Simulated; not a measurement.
Working through energies of removing a hydrogen of C2H4FGeN, SMILES C#[C][GeH]([NH2])[F]

Computed with an electronic-structure code, Python API.

The cells in order, each with its output:

**Cell 1**
```python
import dft
```

**Cell 2**
```python
def total_energy(molecule, charge=0, unpaired=0):
    calc = (
        molecule.calculation()
        .basis(gaussian="cc-pVDZ")
        .functional("cam_b3lyp")
    )
    if charge:
        calc = calc.charge(charge)
    if unpaired:
        calc = calc.spin("collinear", total=unpaired)
    report = calc.run(threads=1, pin="off").report
    if report["published_state_doubts"]:
        print("  doubts:", report["published_state_doubts"])
    return report["free_energy_ev"]
```

**Cell 3**
```python
def without(molecule, index):
    rest = dft.Crystal.molecule()
    for i, site in enumerate(molecule.cartesian_sites):
        if i != index:
            rest = rest.atom(site.symbol, site.position_ang)
    return rest
```

**Cell 4**
```python
geometry_ang = [
    ("C", [2.2924, 0.1722, -0.6041]),
    ("C", [1.2206, 0.1327, -0.0545]),
    ("Ge", [-0.4643, 0.0702, 0.8081]),
    ("N", [-1.8022, -0.2153, -0.4587]),
    ("F", [-0.4749, -1.2408, 1.9761]),
    ("H", [3.2335, 0.207, -1.0867]),
    ("H", [-0.721, 1.4142, 1.5361]),
    ("H", [-1.7258, 0.5582, -1.1563]),
    ("H", [-1.5583, -1.0984, -0.9601]),
]
system = dft.Crystal.molecule()
for symbol, xyz in geometry_ang:
    system = system.atom(symbol, xyz)
```

**Cell 5**
```python
whole = total_energy(system, 0)
hydrogen = total_energy(dft.Crystal.molecule().atom("H", (0, 0, 0)), 0, 1)
print(f"E(molecule) = {whole:.5f} eV, E(H) = {hydrogen:.5f} eV")
for index in [5, 6, 8]:
    radical = total_energy(without(system, index), 0, 1)
    print(f"H{index}: homolysis {(radical + hydrogen - whole):.3f} eV")
```
Output:
```text
E(molecule) = -62863.46685 eV, E(H) = -13.54839 eV
H5: homolysis 5.952 eV
H6: homolysis 3.908 eV
H8: homolysis 4.829 eV
```

Total energies depend on the basis set; only differences at equal settings carry meaning. The geometry is a force-field or estimated start, not a minimum of this method, and the basis set is short of its limit. All parts are taken at fixed geometry, without zero-point energy. Run time: 44 s on 1 thread of Intel(R) Xeon(R) Platinum 8259CL CPU @ 2.50GHz (Skylake/Cascade Lake) (shared host), peak memory 0.41 GiB.

(Lines on the test bed's own set-up are left out of the output.)
